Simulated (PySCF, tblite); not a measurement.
# C₃H₇Cl₂FOSi, a complex of two parts: infrared bands, interaction energy, NMR shifts, core binding energies and electronic excitations

Wanted: the infrared bands, interaction energy, NMR shifts, core binding energies and electronic excitations for `FC1(Cl)COC1` with `[SiH3]Cl`.

Computed with tblite 0.8.0 and PySCF 2.14.0; each step states its level. No surroundings beyond the atoms listed, unless a continuum is named. Atoms count from 0, parts from 1.

## Step 1: Starting point

15 atoms, charge 0, multiplicity 1; geometry: rigid parts in contact. Parts: 1 = atoms 0–9, `FC1(Cl)COC1`, charge 0; 2 = atoms 10–14, `[SiH3]Cl`, charge 0.

## Step 2: Docking the parts with GFN1-xTB

What the job is given:

```
{"job": {"kind": "dock", "xc": "GFN1-xTB", "basis": "xTB"}, "charge": 0, "multiplicity": 1, "parts": [{"atoms": "0-9", "charge": 0, "multiplicity": 1}, {"atoms": "10-14", "charge": 0, "multiplicity": 1}]}
F     -0.363842     1.124951     1.430986
C     -0.160493     0.683448     0.166063
Cl    -0.353811     2.037591    -0.933476
C      1.104867    -0.167514     0.022280
O      0.305707    -1.305324    -0.313872
C     -0.929607    -0.602040    -0.153688
H      1.783280     0.116346    -0.787871
H      1.655311    -0.309353     0.958807
H     -1.519584    -0.988725     0.684470
H     -1.521828    -0.589380    -1.073699
Si     1.043026    -1.853112    -3.352365
Cl     1.637433    -3.657012    -2.736638
H     -0.294408    -1.581135    -2.862271
H      1.948207    -0.837777    -2.849436
H      1.035642    -1.805226    -4.801806
```

Level: GFN1-xTB search for minima from random contacts, gas phase.

Run with:

```
$ OMP_NUM_THREADS=1 python cluster_run.py task.json out
```

One launch serves the whole session: the jobs run in the order shown.

Log:

```text
step      E/eV     max force
  0    -826.83710    0.419
  1    -826.84130    0.259
  2    -826.84664    0.219
  3    -826.85109    0.258
  4    -826.85961    0.276
  5    -826.86692    0.230
  6    -826.87317    0.241
  7    -826.87939    0.217
  8    -826.88811    0.340
  9    -826.90112    0.395
 10    -826.91899    0.552
 11    -826.94001    0.612
 12    -826.96317    0.523
 13    -826.98144    0.446
 14    -826.99299    0.288
 15    -826.99815    0.152
 16    -827.00063    0.140
 17    -827.00288    0.258
 18    -827.00605    0.270
 19    -827.01189    0.141
 20    -827.01499    0.130
 21    -827.01893    0.180
 22    -827.02341    0.193
 23    -827.02836    0.177
 24    -827.03205    0.121
 25    -827.03461    0.136
 26    -827.03691    0.149
 27    -827.03953    0.117
 28    -827.04199    0.126
 29    -827.04389    0.107
 30    -827.04536    0.097
 31    -827.04662    0.089
 32    -827.04775    0.078
 33    -827.04868    0.070
 34    -827.04945    0.077
 35    -827.05012    0.072
 36    -827.05070    0.063
 37    -827.05125    0.055
 38    -827.05191    0.068
 39    -827.05274    0.086
 40    -827.05368    0.079
 41    -827.05461    0.105
 42    -827.05559    0.116
 43    -827.05694    0.114
 44    -827.05907    0.120
 45    -827.06199    0.110
 46    -827.06450    0.095
 47    -827.06585    0.086
 48    -827.06678    0.093
 49    -827.06789    0.121
 50    -827.06937    0.128
 51    -827.07151    0.148
 52    -827.07433    0.211
 53    -827.07822    0.155
 54    -827.08244    0.188
 55    -827.08701    0.131
 56    -827.08910    0.161
 57    -827.09159    0.150
 58    -827.09368    0.139
 59    -827.09617    0.086
 60    -827.09745    0.070
 61    -827.09820    0.054
 62    -827.09885    0.076
 63    -827.09952    0.083
 64    -827.10022    0.054
 65    -827.10083    0.060
 66    -827.10122    0.063
 67    -827.10177    0.063
 68    -827.10244    0.058
 69    -827.10303    0.072
 70    -827.10352    0.070
 71    -827.10388    0.078
 72    -827.10435    0.058
 73    -827.10489    0.071
 74    -827.10586    0.108
 75    -827.10713    0.144
 76    -827.10877    0.136
 77    -827.11077    0.113
 78    -827.11099    0.256
 79    -827.10645    0.402
 80    -827.11422    0.117
 81    -827.11539    0.094
 82    -827.11747    0.120
 83    -827.11533    0.326
 84    -827.12030    0.107
 85    -827.12193    0.095
 86    -827.12558    0.188
 87    -827.12773    0.076
 88    -827.12915    0.081
 89    -827.13013    0.074
 90    -827.13062    0.059
 91    -827.13106    0.062
 92    -827.13153    0.054
 93    -827.13198    0.041
 94    -827.13232    0.041
 95    -827.13257    0.042
 96    -827.13277    0.032
 97    -827.13291    0.025
 98    -827.13305    0.030
 99    -827.13321    0.036
100    -827.13339    0.035
101    -827.13358    0.040
102    -827.13377    0.039
103    -827.13399    0.037
104    -827.13421    0.043
105    -827.13441    0.030
106    -827.13455    0.030
107    -827.13467    0.034
108    -827.13480    0.034
109    -827.13493    0.029
110    -827.13504    0.021
111    -827.13513    0.023
112    -827.13521    0.024
113    -827.13526    0.020
114    -827.13529    0.009

distinct minima (kcal/mol above the lowest): 0.00 5.14 10.22
binding energy -11.241 kcal/mol
```

Relaxation path:

```tsv
step	energy from step 0 (eV)	largest force (eV/Å)
0	0.0000	0.4192
4	-0.0225	0.2761
8	-0.0510	0.3401
12	-0.1261	0.5235
16	-0.1635	0.1397
20	-0.1779	0.1292
24	-0.1950	0.1209
28	-0.2049	0.1260
32	-0.2106	0.0788
36	-0.2136	0.0638
40	-0.2166	0.0796
44	-0.2220	0.1199
48	-0.2297	0.0928
52	-0.2372	0.2107
56	-0.2520	0.1614
60	-0.2604	0.0706
64	-0.2631	0.0539
68	-0.2653	0.0589
72	-0.2672	0.0588
76	-0.2717	0.1364
80	-0.2771	0.1168
84	-0.2832	0.1075
88	-0.2921	0.0806
92	-0.2944	0.0546
96	-0.2957	0.0322
100	-0.2963	0.0349
104	-0.2971	0.0433
108	-0.2977	0.0345
112	-0.2981	0.0245
114	-0.2982	0.0086
```

Distances of close pairs at the start and the end, largest changes first:

```tsv
bond	before (Å)	after (Å)	change (Å)
Si10–Cl11	1.997	2.024	+0.027
Si10–H14	1.450	1.465	+0.015
Si10–H13	1.450	1.443	-0.007
C3–O4	1.430	1.437	+0.007
O4–C5	1.430	1.437	+0.007
Si10–H12	1.450	1.444	-0.006
C1–Cl2	1.755	1.752	-0.003
F0–C1	1.355	1.353	-0.002
```

Contacts between the parts in the structure taken on (a selection, picked against the atoms' radii; other short pairs can be missing):

```tsv
atoms	distance (Å)	kind (by distance and angle)	angle (°)
Si10···O4	2.39	tetrel bond	171
```

Minima and a leading contact of each: 0.00 kcal/mol, Si10···O4 2.39 Å (tetrel bond); 5.14 kcal/mol, Si10···Cl2 2.81 Å (tetrel bond); 10.22 kcal/mol, H6···Cl11 2.78 Å (inside the van der Waals sum).

## Step 3: Harmonic vibrations: GFN1-xTB

What the job is given:

```
{"job": {"kind": "ir", "xc": "GFN1-xTB", "basis": "xTB"}, "charge": 0, "multiplicity": 1, "parts": [{"atoms": "0-9", "charge": 0, "multiplicity": 1}, {"atoms": "10-14", "charge": 0, "multiplicity": 1}]}
F     -0.165968    -0.285742     1.585339
C     -0.113657     0.436452     0.442608
Cl    -0.466907     2.111316     0.816138
C      1.142453     0.153580    -0.385479
O      0.322482    -0.371191    -1.442925
C     -0.899243    -0.205774    -0.704553
H      1.716297     1.025415    -0.709136
H      1.793223    -0.618146     0.038449
H     -1.359406    -1.165746    -0.451617
H     -1.604066     0.443834    -1.229565
Si     0.939315    -2.123267    -2.946075
Cl     1.564091    -3.125423    -1.302246
H     -0.494606    -1.970257    -3.024632
H      1.758457    -0.976702    -3.258646
H      1.237435    -3.062612    -4.030177
```

With the program's defaults for keys left out, this is: GFN1-xTB harmonic vibrations, gas phase.

Log:

```text
mode    cm-1     km/mol
  1      10.6      0.13
  2      34.1      1.21
  3      76.6      1.67
  4      93.4      2.35
  5     160.2     67.27
  6     206.4     14.40
  7     260.9      0.21
  8     315.6      0.99
  9     367.7      2.34
 10     424.9     21.26
 11     460.0      0.40
 12     551.4     13.31
 13     584.9     94.76
 14     604.3    209.99
 15     646.2    125.55
 16     801.5    172.93
 17     836.0    367.13
 18     901.5    106.82
 19     908.0      4.97
 20     970.2    337.22
 21    1040.4      2.15
 22    1051.4    171.32
 23    1083.8     11.12
 24    1108.0     39.29
 25    1115.6    108.31
 26    1138.2      0.95
 27    1166.1     26.00
 28    1187.9    119.28
 29    1247.8      0.12
 30    1280.9     41.94
 31    1419.6     12.76
 32    1430.3      4.03
 33    2146.8    291.68
 34    2238.3    113.27
 35    2256.2    310.06
 36    3005.4     11.06
 37    3011.0      5.64
 38    3046.1      7.08
 39    3048.1      2.20
```

The strongest bands and the atoms that carry them:

```tsv
cm⁻¹	km/mol	atoms
604	210.0	H13 31 %, H14 27 %, H12 25 %, Si10 13 %
802	172.9	C1 18 %, O4 13 %, C5 13 %, C3 12 %
836	367.1	H13 29 %, H14 27 %, H12 27 %
970	337.2	H13 34 %, H12 31 %, H14 24 %
2147	291.7	H14 93 %
2256	310.1	H13 68 %, H12 28 %
```

Strongest bands of the parts alone (cm⁻¹, km/mol): part 1: 1119 (112), 1122 (80), 1193 (135); part 2: 859 (531), 2224 (330), 2224 (325).

On forming the cluster at 298.15 K and 1 atm (harmonic, kcal/mol): zero-point energy +1.60, all enthalpy terms beyond the electronic energy +1.75, −TΔS +10.54.

## Step 4: Interaction energy: PBE0-D3(BJ)/def2-SVPD

Same as in step 3 but for these lines:

```diff
@@ -1,2 +1,2 @@
-{"job": {"kind": "ir", "xc": "GFN1-xTB", "basis": "xTB"}, "charge": 0, "multiplicity": 1, "parts": [{"atoms": "0-9", "charge": 0, "multiplicity": 1}, {"atoms": "10-14", "charge": 0, "multiplicity": 1}]}
+{"job": {"kind": "inter", "xc": "PBE0", "basis": "def2-SVPD", "disp": "d3bj", "pairs": false}, "charge": 0, "multiplicity": 1, "parts": [{"atoms": "0-9", "charge": 0, "multiplicity": 1}, {"atoms": "10-14", "charge": 0, "multiplicity": 1}]}
 F     -0.165968    -0.285742     1.585339
```

Level: PBE0-D3(BJ)/def2-SVPD interaction energy, counterpoise and uncorrected, gas phase.

Log:

```text
part 1, own basis, geometry of the cluster
coarse grid: 9536 points
cycle   1  E = -750.9599776814  dE =  8.827e-01  |g| = 7.039e-01  |ddm| = 4.377e+00
cycle   2  E = -750.8070294203  dE =  1.529e-01  |g| = 1.155e+00  |ddm| = 2.331e+00
cycle   3  E = -751.0543960480  dE = -2.474e-01  |g| = 6.158e-02  |ddm| = 1.516e+00
cycle   4  E = -751.0548588388  dE = -4.628e-04  |g| = 3.958e-02  |ddm| = 1.182e-01
cycle   5  E = -751.0551485424  dE = -2.897e-04  |g| = 9.151e-03  |ddm| = 5.100e-02
cycle   6  E = -751.0551648383  dE = -1.630e-05  |g| = 2.218e-03  |ddm| = 1.646e-02
cycle   7  E = -751.0551658959  dE = -1.058e-06  |g| = 4.797e-04  |ddm| = 3.820e-03
final grid: 89672 points
cycle   8  E = -751.1486158835  dE = -1.889e-05  |g| = 1.060e-02  |ddm| = 8.147e-02
cycle   9  E = -751.1485858151  dE =  3.007e-05  |g| = 1.669e-02  |ddm| = 2.874e-02
cycle  10  E = -751.1486372821  dE = -5.147e-05  |g| = 1.064e-03  |ddm| = 1.797e-02
cycle  11  E = -751.1486375395  dE = -2.574e-07  |g| = 2.134e-04  |ddm| = 1.531e-03
cycle  12  E = -751.1486375477  dE = -8.166e-09  |g| = 8.164e-05  |ddm| = 4.154e-04
cycle  13  E = -751.1486375488  dE = -1.047e-09  |g| = 2.488e-05  |ddm| = 1.039e-04
cycle  14  E = -751.1486375489  dE = -1.064e-10  |g| = 5.458e-06  |ddm| = 3.789e-05
converged SCF energy = -751.1486375489

part 2, own basis, geometry of the cluster
coarse grid: 5112 points
cycle   1  E = -750.9255716717  dE = -2.412e-02  |g| = 1.856e-01  |ddm| = 2.240e+00
cycle   2  E = -750.9261250831  dE = -5.534e-04  |g| = 1.816e-01  |ddm| = 5.248e-01
cycle   3  E = -750.9359377813  dE = -9.813e-03  |g| = 1.488e-02  |ddm| = 2.645e-01
cycle   4  E = -750.9360106883  dE = -7.291e-05  |g| = 3.100e-03  |ddm| = 3.187e-02
cycle   5  E = -750.9360139898  dE = -3.302e-06  |g| = 6.256e-04  |ddm| = 6.383e-03
final grid: 39792 points
cycle   6  E = -751.0161033491  dE = -3.309e-06  |g| = 1.132e-03  |ddm| = 1.674e-02
cycle   7  E = -751.0161033863  dE = -3.720e-08  |g| = 1.091e-03  |ddm| = 3.452e-03
cycle   8  E = -751.0161037247  dE = -3.383e-07  |g| = 7.537e-05  |ddm| = 1.557e-03
cycle   9  E = -751.0161037265  dE = -1.853e-09  |g| = 2.106e-05  |ddm| = 1.258e-04
cycle  10  E = -751.0161037267  dE = -1.512e-10  |g| = 3.582e-06  |ddm| = 3.240e-05
converged SCF energy = -751.0161037267

part 1, own basis, relaxed alone
coarse grid: 9536 points
cycle   1  E = -750.9613623520  dE =  8.886e-01  |g| = 7.025e-01  |ddm| = 4.364e+00
cycle   2  E = -750.8114240973  dE =  1.499e-01  |g| = 1.148e+00  |ddm| = 2.322e+00
cycle   3  E = -751.0553890924  dE = -2.440e-01  |g| = 5.823e-02  |ddm| = 1.505e+00
cycle   4  E = -751.0558180333  dE = -4.289e-04  |g| = 3.654e-02  |ddm| = 1.144e-01
cycle   5  E = -751.0560656172  dE = -2.476e-04  |g| = 9.124e-03  |ddm| = 4.843e-02
cycle   6  E = -751.0560818351  dE = -1.622e-05  |g| = 2.169e-03  |ddm| = 1.613e-02
cycle   7  E = -751.0560828464  dE = -1.011e-06  |g| = 4.660e-04  |ddm| = 3.751e-03
final grid: 89672 points
cycle   8  E = -751.1489925081  dE = -2.186e-05  |g| = 1.034e-02  |ddm| = 8.559e-02
cycle   9  E = -751.1489653576  dE =  2.715e-05  |g| = 1.606e-02  |ddm| = 2.849e-02
cycle  10  E = -751.1490129450  dE = -4.759e-05  |g| = 1.059e-03  |ddm| = 1.744e-02
cycle  11  E = -751.1490131985  dE = -2.535e-07  |g| = 2.086e-04  |ddm| = 1.522e-03
cycle  12  E = -751.1490132065  dE = -7.988e-09  |g| = 8.037e-05  |ddm| = 4.010e-04
cycle  13  E = -751.1490132075  dE = -1.034e-09  |g| = 2.557e-05  |ddm| = 1.124e-04
cycle  14  E = -751.1490132077  dE = -1.112e-10  |g| = 5.866e-06  |ddm| = 3.834e-05
converged SCF energy = -751.1490132077

part 2, own basis, relaxed alone
coarse grid: 5112 points
cycle   1  E = -750.9310046914  dE = -4.697e-03  |g| = 1.742e-01  |ddm| = 2.243e+00
cycle   2  E = -750.9317236646  dE = -7.190e-04  |g| = 1.653e-01  |ddm| = 4.862e-01
cycle   3  E = -750.9396477156  dE = -7.924e-03  |g| = 1.378e-02  |ddm| = 2.405e-01
cycle   4  E = -750.9397099010  dE = -6.219e-05  |g| = 2.657e-03  |ddm| = 2.773e-02
cycle   5  E = -750.9397118971  dE = -1.996e-06  |g| = 5.160e-04  |ddm| = 5.174e-03
final grid: 39792 points
cycle   6  E = -751.0196865313  dE = -3.273e-06  |g| = 1.053e-03  |ddm| = 1.770e-02
cycle   7  E = -751.0196865468  dE = -1.554e-08  |g| = 1.046e-03  |ddm| = 3.200e-03
cycle   8  E = -751.0196868546  dE = -3.078e-07  |g| = 5.572e-05  |ddm| = 1.440e-03
cycle   9  E = -751.0196868556  dE = -1.020e-09  |g| = 1.908e-05  |ddm| = 1.060e-04
cycle  10  E = -751.0196868558  dE = -1.172e-10  |g| = 3.641e-06  |ddm| = 3.322e-05
converged SCF energy = -751.0196868558

cluster
final grid: 129464 points
cycle   1  E = -1502.1663985399  dE = -2.112e-02  |g| = 6.902e-02  |ddm| = 2.817e+00
cycle   2  E = -1502.1655895747  dE =  8.090e-04  |g| = 9.918e-02  |ddm| = 2.527e-01
cycle   3  E = -1502.1675002630  dE = -1.911e-03  |g| = 1.103e-02  |ddm| = 1.179e-01
cycle   4  E = -1502.1675223411  dE = -2.208e-05  |g| = 3.927e-03  |ddm| = 2.137e-02
cycle   5  E = -1502.1675259312  dE = -3.590e-06  |g| = 1.255e-03  |ddm| = 9.353e-03
cycle   6  E = -1502.1675263197  dE = -3.886e-07  |g| = 3.364e-04  |ddm| = 2.890e-03
cycle   7  E = -1502.1675263447  dE = -2.498e-08  |g| = 7.710e-05  |ddm| = 6.084e-04
cycle   8  E = -1502.1675263459  dE = -1.218e-09  |g| = 2.043e-05  |ddm| = 1.801e-04
cycle   9  E = -1502.1675263460  dE = -7.867e-11  |g| = 8.028e-06  |ddm| = 3.892e-05
converged SCF energy = -1502.1675263460

part 1 in the basis of the cluster
final grid: 129464 points
cycle   1  E = -751.1499135100  dE = -1.276e-03  |g| = 3.443e-03  |ddm| = 1.596e+00
cycle   2  E = -751.1499156914  dE = -2.181e-06  |g| = 2.728e-03  |ddm| = 6.542e-02
cycle   3  E = -751.1499169239  dE = -1.233e-06  |g| = 1.171e-03  |ddm| = 6.854e-03
cycle   4  E = -751.1499171819  dE = -2.580e-07  |g| = 3.097e-04  |ddm| = 1.960e-03
cycle   5  E = -751.1499171993  dE = -1.736e-08  |g| = 8.004e-05  |ddm| = 6.030e-04
cycle   6  E = -751.1499172008  dE = -1.504e-09  |g| = 1.827e-05  |ddm| = 1.471e-04
cycle   7  E = -751.1499172008  dE = -6.480e-11  |g| = 4.343e-06  |ddm| = 2.929e-05
converged SCF energy = -751.1499172008

part 2 in the basis of the cluster
final grid: 129464 points
cycle   1  E = -751.0180987047  dE = -2.006e-03  |g| = 3.446e-03  |ddm| = 2.042e+00
cycle   2  E = -751.0181024297  dE = -3.725e-06  |g| = 1.254e-03  |ddm| = 9.480e-02
cycle   3  E = -751.0181028134  dE = -3.837e-07  |g| = 6.104e-04  |ddm| = 9.483e-03
cycle   4  E = -751.0181029259  dE = -1.125e-07  |g| = 5.274e-05  |ddm| = 1.132e-03
cycle   5  E = -751.0181029265  dE = -5.982e-10  |g| = 2.935e-05  |ddm| = 2.107e-04
converged SCF energy = -751.0181029265

Interaction energy (kcal/mol)
  counterpoise       -2.523
  uncorrected        -4.588
  dispersion part    -2.833
  deformation         2.486
  binding            -0.037

Decomposition of the uncorrected value (kcal/mol)
  electrostatic     -22.733
  Pauli              34.940
  orbital           -13.962
  dispersion         -2.833

Charge of each part in the cluster: 0.066 -0.066
```

It took 1.9 min on 1 thread of Arm Neoverse N1, shared host; peak memory 0.66 GiB.

Contacts at this geometry (a selection, picked against the atoms' radii; other short pairs can be missing):

```tsv
atoms	distance (Å)	kind (by distance and angle)	angle (°)
Si10···O4	2.39	tetrel bond	171
```

The decomposition goes in steps from the parts' own densities: electrostatics between them unchanged, then the rise on making their orbitals orthogonal (called Pauli here; it holds the exchange-correlation between the parts too, so it can be small or negative at long range), then orbital relaxation, then the dispersion term. Charges of the parts share the cluster's density out in proportion to the parts' own densities.

The SCF energies in the log hold no dispersion term; the tabulated energies do.

The parts:

```tsv
part	SMILES	deformation (kcal/mol)	HOMO alone (eV)	charge in the cluster (e)
1	FC1(Cl)COC1	0.23	-8.08	0.066
2	[SiH3]Cl	2.25	-9.13	-0.066
```

0.20 electrons are displaced on forming the cluster; the change lies nearest to O4 14 %; H12, H13 about 13 % each; Cl11 12 %; Si10 9 %.

(Continued in part 2 of 4.)
